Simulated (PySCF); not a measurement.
# C2H6Hg: NMR shieldings

Wanted: NMR shieldings for C2H6Hg (`[CH3][Hg][CH3]`).

Computed with PySCF 2.14.0 and routines of our own; the level stands in each step. Atoms count from 0.

### 1 The starting structure

9 atoms, charge 0, multiplicity 1; geometry from: GFN2-xTB.

### 2 Optimising the geometry at PBE0-D3(BJ)/def2-SVP

Job settings and geometry (Å):

```
{"job": {"xc": "PBE0", "basis": "def2-SVP", "d3": "d3bj", "grid": 1, "maxiter": 30, "shake": 0.03, "kind": "geom"}, "charge": 0, "multiplicity": 1}
Hg     0.066580    -0.066660     0.012540
C     -0.020700    -0.029640     2.341110
H     -0.500120     0.896060     2.714680
H      1.111630    -0.101090     2.723680
H     -0.597440    -0.879050     2.685730
C     -0.007620     0.031640    -2.354810
H     -0.988800     0.012800    -2.728600
H      0.559500    -0.851020    -2.747350
H      0.509710     0.917520    -2.672640
```

Started as:

```
> OMP_NUM_THREADS=1 python heavy_run.py task.json out
```

One launch serves the whole session: the jobs run in the order shown.

The program printed:

```text
step   0  E = -233.09215891  max force = 0.050811
step   1  E = -233.11102634  max force = 0.032602
step   2  E = -233.12174202  max force = 0.009920
step   3  E = -233.12229981  max force = 0.003157
step   4  E = -233.12241047  max force = 0.001242
step   5  E = -233.12241583  max force = 0.000265
optimisation converged
```

Wall time 14 s (1 thread of Intel Xeon 6975P-C, shared host); peak memory 0.36 GiB.

The steps of the relaxation:

```
step  energy from step 0 (eV)  largest force component (eV/Å)
   0                   0.0000                          2.6128
   1                  -0.5134                          1.6765
   2                  -0.8050                          0.5101
   3                  -0.8202                          0.1623
   4                  -0.8232                          0.0639
   5                  -0.8233                          0.0136
```

Close pairs (by a distance rule), those that changed most:

```
  bond  before (Å)  after (Å)  change (Å)
Hg0–C5       2.371      2.103      -0.267
Hg0–C1       2.330      2.104      -0.227
 C1–H3       1.197      1.101      -0.096
 C5–H6       1.050      1.101      +0.051
 C5–H8       1.074      1.101      +0.027
 C5–H7       1.120      1.101      -0.019
 C1–H4       1.083      1.101      +0.018
 C1–H2       1.107      1.101      -0.006
```

The end geometry stands in the next job.

```
                         at the end point                 value
  point group (found at 0.08 Å tolerance)                    D3
rotational constants (GHz, main isotopes)  78.847, 3.437, 3.437
                        dipole moment (D)                  0.00
```

### 3 NMR shieldings: PBE0/pcSseg-1 Hg:us-x2c-TZVPall-2c, spin–orbit

Job settings and geometry (Å):

```
{"job": {"xc": "PBE0", "basis": {"default": "pcSseg-1", "Hg": "us-x2c-TZVPall-2c"}, "rel": "so", "kind": "hnmr"}, "charge": 0, "multiplicity": 1}
Hg     0.013988    -0.009856    -0.003104
C      0.005062    -0.032482     2.100607
H     -0.456497     0.885194     2.497143
H      1.030778    -0.098826     2.496070
H     -0.565128    -0.894587     2.479840
C      0.024526     0.016087    -2.106303
H     -1.002528     0.000098    -2.502819
H      0.560374    -0.858864    -2.505696
H      0.522165     0.923796    -2.481398
```

Level: PBE0/pcSseg-1 Hg:us-x2c-TZVPall-2c GIAO NMR shielding, X2C with spin-orbit coupling, screened-nuclear two-electron part, Gaussian nuclei, gas phase.

The program printed:

```text
spin-free SCF
coarse grid: 34032 points
cycle   1  E = -19705.1004937267  dE = -7.580e-01  |g| = 1.248e+00  |ddm| = 3.246e+00
cycle   2  E = -19705.0496798636  dE =  5.081e-02  |g| = 9.224e-01  |ddm| = 1.728e+00
cycle   3  E = -19705.1513942734  dE = -1.017e-01  |g| = 4.512e-01  |ddm| = 1.325e+00
cycle   4  E = -19705.1727231092  dE = -2.133e-02  |g| = 5.338e-02  |ddm| = 3.313e-01
cycle   5  E = -19705.1733961897  dE = -6.731e-04  |g| = 6.058e-03  |ddm| = 4.950e-02
cycle   6  E = -19705.1734013337  dE = -5.144e-06  |g| = 1.937e-03  |ddm| = 9.919e-03
final grid: 70064 points
cycle   7  E = -19705.1705620224  dE = -2.601e-05  |g| = 4.107e-03  |ddm| = 5.741e-03
cycle   8  E = -19705.1705612446  dE =  7.778e-07  |g| = 4.396e-03  |ddm| = 6.702e-03
cycle   9  E = -19705.1705629587  dE = -1.714e-06  |g| = 7.865e-04  |ddm| = 4.158e-03
cycle  10  E = -19705.1705629945  dE = -3.579e-08  |g| = 1.616e-04  |ddm| = 4.492e-04
cycle  11  E = -19705.1705630006  dE = -6.028e-09  |g| = 3.374e-05  |ddm| = 1.495e-04
converged SCF energy = -19705.1705630006
two-component SCF
cycle   1  E = -19693.3687167929  dE = -1.969e+04  |FDS-SDF| = 4.522e+02
cycle   2  E = -19725.7588880532  dE = -3.239e+01  |FDS-SDF| = 1.866e+00
cycle   3  E = -19725.7642417876  dE = -5.354e-03  |FDS-SDF| = 9.255e-02
cycle   4  E = -19725.7642927665  dE = -5.098e-05  |FDS-SDF| = 4.674e-02
cycle   5  E = -19725.7643612793  dE = -6.851e-05  |FDS-SDF| = 1.667e-02
cycle   6  E = -19725.7643855110  dE = -2.423e-05  |FDS-SDF| = 1.913e-03
cycle   7  E = -19725.7643862645  dE = -7.535e-07  |FDS-SDF| = 3.590e-04
cycle   8  E = -19725.7643863179  dE = -5.343e-08  |FDS-SDF| = 1.613e-04
cycle   9  E = -19725.7643863262  dE = -8.233e-09  |FDS-SDF| = 2.550e-05
converged, E = -19725.7643863262

Field gradients (au) and densities at the nuclei (bohr^-3)
atom        Vxx        Vyy        Vzz        centre      nuclear mean
  0 Hg     7.5162     7.5182   -15.0344    2278412.021    2117700.263
  1 C     -0.0131    -0.0134     0.0265        114.432        114.432
  2 H     -0.1462    -0.1545     0.3006          0.374          0.374
  3 H     -0.1460    -0.1543     0.3003          0.373          0.373
  4 H     -0.1463    -0.1546     0.3008          0.374          0.374
  5 C     -0.0132    -0.0133     0.0265        114.432        114.432
  6 H     -0.1462    -0.1545     0.3007          0.374          0.374
  7 H     -0.1463    -0.1546     0.3008          0.374          0.374
  8 H     -0.1462    -0.1545     0.3007          0.374          0.374
without picture change
  0 Hg                         -18.6255                   6067539.685

Core orbital energies (eV)
atom   shell        mean    spread
  0 Hg 1s       -83005.177   0.000
  0 Hg 2s       -14747.093   0.000
  0 Hg 3s        -3518.024   0.000
  0 Hg 4s         -783.515   0.000
  0 Hg 5s         -124.171   0.000
  0 Hg 2p1/2    -14142.833   0.000
  0 Hg 2p3/2    -12201.536   0.017
  0 Hg 3p1/2     -3246.352   0.000
  0 Hg 3p3/2     -2814.153   0.060
  0 Hg 4p1/2      -666.692   0.000
  0 Hg 4p3/2      -561.935   0.071
  0 Hg 5p1/2       -85.056   0.000
  0 Hg 5p3/2       -66.683   0.065
  0 Hg 3d3/2     -2366.265   0.061
  0 Hg 3d5/2     -2273.891   0.081
  0 Hg 4d3/2      -371.114   0.079
  0 Hg 4d5/2      -351.336   0.102
  0 Hg 4f5/2      -104.019   0.083
  0 Hg 4f7/2       -99.902   0.096

Shielding tensors (ppm)
atom      isotropic    diamagn.    paramagn.     s11        s22        s33       span
  0 Hg    10856.47     8582.31     2274.16    8122.67    8123.54   16323.19    8200.51
  1 C       157.33      244.14      -86.81     135.07     135.16     201.76      66.69
  2 H        30.83       27.91        2.92      23.62      28.35      40.51      16.89
  3 H        30.82       27.89        2.92      23.62      28.33      40.49      16.88
  4 H        30.82       27.90        2.92      23.62      28.34      40.51      16.89
  5 C       157.40      244.14      -86.74     135.19     135.20     201.80      66.62
  6 H        30.82       27.90        2.92      23.62      28.34      40.51      16.89
  7 H        30.82       27.89        2.93      23.62      28.34      40.51      16.89
  8 H        30.83       27.90        2.93      23.62      28.35      40.51      16.89
```

It took 80 s on 1 thread of Intel Xeon 6975P-C, shared host; peak memory 1.3 GiB.

From this job:

```
                       quantity        value
energy from spin-orbit coupling  -20.5938 Eh
```

The fields below are evaluated on a grid from the run's orbitals.

Frontier orbitals at PBE0/us-x2c-TZVPall-2c+pcSseg-1, with the share of their density that lies nearest to each atom:

```
orbital  energy (eV)                           lies on
   HOMO        -7.23  C1, C5 about 30 % each; Hg0 11 %
   LUMO        -0.30   Hg0 59 %; H3, H6 about 9 % each
```

ELF in a plane through or near 3 of the atoms.

Values, 10 rows by 14 columns:
```
0.00 0.00 0.00 0.00 0.00 0.00 0.00 0.00 0.00 0.00 0.00 0.00 0.00 0.00
0.00 0.00 0.00 0.00 0.00 0.00 0.00 0.00 0.00 0.00 0.00 0.00 0.00 0.00
0.00 0.00 0.00 0.05 0.03 0.01 0.06 0.08 0.03 0.05 0.55 0.20 0.00 0.00
0.00 0.00 0.07 0.55 0.35 0.15 0.26 0.27 0.22 0.46 0.98 0.90 0.06 0.00
0.00 0.01 0.13 0.70 0.50 0.66 0.50 0.60 0.29 0.68 0.87 0.55 0.07 0.00
0.00 0.02 0.13 0.61 0.38 0.79 0.57 0.52 0.31 0.38 0.35 0.35 0.07 0.00
0.00 0.01 0.37 0.98 0.91 0.35 0.33 0.43 0.25 0.51 0.83 0.53 0.05 0.00
0.00 0.00 0.27 0.98 0.80 0.06 0.20 0.22 0.16 0.09 0.52 0.26 0.01 0.00
0.00 0.00 0.00 0.12 0.05 0.00 0.01 0.02 0.01 0.00 0.01 0.00 0.00 0.00
0.00 0.00 0.00 0.00 0.00 0.00 0.00 0.00 0.00 0.00 0.00 0.00 0.00 0.00
```
The map spans 10.2 Å across and 7.2 Å up, centred on the molecule. Atoms in the plane (x, y in Å): Hg0 (0.0, 0.0), C1 (2.1, 0.0), C5 (-2.1, 0.0).

On the surface of density 0.002 e/bohr³ the electrostatic potential runs from -0.41 to 0.73 V.

### 4 NMR shieldings: PBE0/pcSseg-1 Hg:us-x2c-TZVPall-2c, spin-free

The job, as its differences from that of step 3:

```diff
@@ -1,2 +1,2 @@
-{"job": {"xc": "PBE0", "basis": {"default": "pcSseg-1", "Hg": "us-x2c-TZVPall-2c"}, "rel": "so", "kind": "hnmr"}, "charge": 0, "multiplicity": 1}
+{"job": {"xc": "PBE0", "basis": {"default": "pcSseg-1", "Hg": "us-x2c-TZVPall-2c"}, "rel": "sf", "kind": "hnmr"}, "charge": 0, "multiplicity": 1}
 Hg     0.013988    -0.009856    -0.003104
```

With the program's defaults for keys left out, this is: PBE0/pcSseg-1 Hg:us-x2c-TZVPall-2c GIAO NMR shielding, spin-free X2C, Gaussian nuclei, gas phase.

The program printed:

```text
spin-free SCF
coarse grid: 34032 points
cycle   1  E = -19705.1004937267  dE = -7.580e-01  |g| = 1.248e+00  |ddm| = 3.246e+00
cycle   2  E = -19705.0496798636  dE =  5.081e-02  |g| = 9.224e-01  |ddm| = 1.728e+00
cycle   3  E = -19705.1513942734  dE = -1.017e-01  |g| = 4.512e-01  |ddm| = 1.325e+00
cycle   4  E = -19705.1727231092  dE = -2.133e-02  |g| = 5.338e-02  |ddm| = 3.313e-01
cycle   5  E = -19705.1733961897  dE = -6.731e-04  |g| = 6.058e-03  |ddm| = 4.950e-02
cycle   6  E = -19705.1734013337  dE = -5.144e-06  |g| = 1.937e-03  |ddm| = 9.919e-03
final grid: 70064 points
cycle   7  E = -19705.1705620224  dE = -2.601e-05  |g| = 4.107e-03  |ddm| = 5.741e-03
cycle   8  E = -19705.1705612446  dE =  7.778e-07  |g| = 4.396e-03  |ddm| = 6.702e-03
cycle   9  E = -19705.1705629587  dE = -1.714e-06  |g| = 7.865e-04  |ddm| = 4.158e-03
cycle  10  E = -19705.1705629945  dE = -3.579e-08  |g| = 1.616e-04  |ddm| = 4.492e-04
cycle  11  E = -19705.1705630006  dE = -6.028e-09  |g| = 3.374e-05  |ddm| = 1.495e-04
converged SCF energy = -19705.1705630006
check of the scalar solution
cycle   1  E = -19705.1705630006  dE = -1.971e+04  |FDS-SDF| = 3.374e-05
cycle   2  E = -19705.1705630005  dE =  1.637e-10  |FDS-SDF| = 4.664e-05
converged, E = -19705.1705630005

Field gradients (au) and densities at the nuclei (bohr^-3)
atom        Vxx        Vyy        Vzz        centre      nuclear mean
  0 Hg     6.8903     6.8922   -13.7825    2263292.127    2102902.870
  1 C     -0.0093    -0.0097     0.0190        114.433        114.433
  2 H     -0.1461    -0.1547     0.3009          0.374          0.374
  3 H     -0.1459    -0.1546     0.3005          0.373          0.373
  4 H     -0.1462    -0.1549     0.3011          0.374          0.374
  5 C     -0.0094    -0.0096     0.0190        114.433        114.433
  6 H     -0.1461    -0.1548     0.3009          0.374          0.374
  7 H     -0.1462    -0.1549     0.3010          0.374          0.374
  8 H     -0.1462    -0.1548     0.3010          0.374          0.374
without picture change
  0 Hg                         -18.9213                   6068674.117

Core orbital energies (eV)
atom   shell        mean    spread
  0 Hg 1s       -83026.743   0.000
  0 Hg 2s       -14752.324   0.000
  0 Hg 3s        -3519.673   0.000
  0 Hg 4s         -783.986   0.000
  0 Hg 5s         -124.229   0.000
  0 Hg 2p       -12781.345   0.023
  0 Hg 3p        -2944.639   0.090
  0 Hg 4p         -593.497   0.109
  0 Hg 5p          -72.145   0.095
  0 Hg 3d        -2311.405   0.089
  0 Hg 4d         -359.361   0.107
  0 Hg 5d          -13.116   1.644
  0 Hg 4f         -101.831   0.101

Shielding tensors (ppm)
atom      isotropic    diamagn.    paramagn.     s11        s22        s33       span
  0 Hg     6317.39     9954.38    -3636.98    4225.15    4225.47   10501.56    6276.42
  1 C       186.55      243.41      -56.87     177.09     177.18     205.37      28.28
  2 H        31.14       27.90        3.24      24.26      27.52      41.63      17.37
  3 H        31.13       27.88        3.25      24.27      27.50      41.62      17.36
  4 H        31.14       27.89        3.25      24.27      27.51      41.63      17.37
  5 C       186.58      243.40      -56.83     177.16     177.17     205.40      28.24
  6 H        31.14       27.89        3.25      24.27      27.51      41.63      17.37
  7 H        31.14       27.88        3.26      24.26      27.50      41.64      17.37
  8 H        31.14       27.89        3.25      24.26      27.52      41.63      17.37
```

Run time: 23 s. Hardware: 1 thread of Intel Xeon 6975P-C, shared host; peak memory 1.1 GiB.

### 5 Shieldings side by side

```
                                                   run      Hg0     C1     C5    H3    H7    H6    H4  time
step 3, PBE0/pcSseg-1 Hg:us-x2c-TZVPall-2c, spin–orbit  10856.5  157.3  157.4  30.8  30.8  30.8  30.8  80 s
 step 4, PBE0/pcSseg-1 Hg:us-x2c-TZVPall-2c, spin-free   6317.4  186.5  186.6  31.1  31.1  31.1  31.1  23 s
```

### 6 Summary of results

| quantity | value |
| --- | --- |
| point group | D3 |
| rotational constants (main isotopes) | 78.85, 3.44, 3.44 GHz |
| energy from spin-orbit coupling (step 3, PBE0/pcSseg-1 Hg:us-x2c-TZVPall-2c, spin–orbit) | -20.5938 Eh |
| shieldings (step 3, PBE0/pcSseg-1 Hg:us-x2c-TZVPall-2c, spin–orbit) | C1 157.3, C5 157.4 ppm |
| surface potential, least and greatest | -0.41 V and 0.73 V |
| shieldings (step 4, PBE0/pcSseg-1 Hg:us-x2c-TZVPall-2c, spin-free) | C1 186.5, C5 186.6 ppm |

In words: The start was shaken at random, so part of the energy gained undoes that. Relaxing lowered the energy by 0.823 eV in 5 steps; the bonded pair that moved most is Hg0–C5, from 2.371 to 2.103 Å. In step 3, Hg0 has the widest tensor, 8201 ppm. Hg0 moves most between the runs, by 4539 ppm; the labels say what changes from run to run.
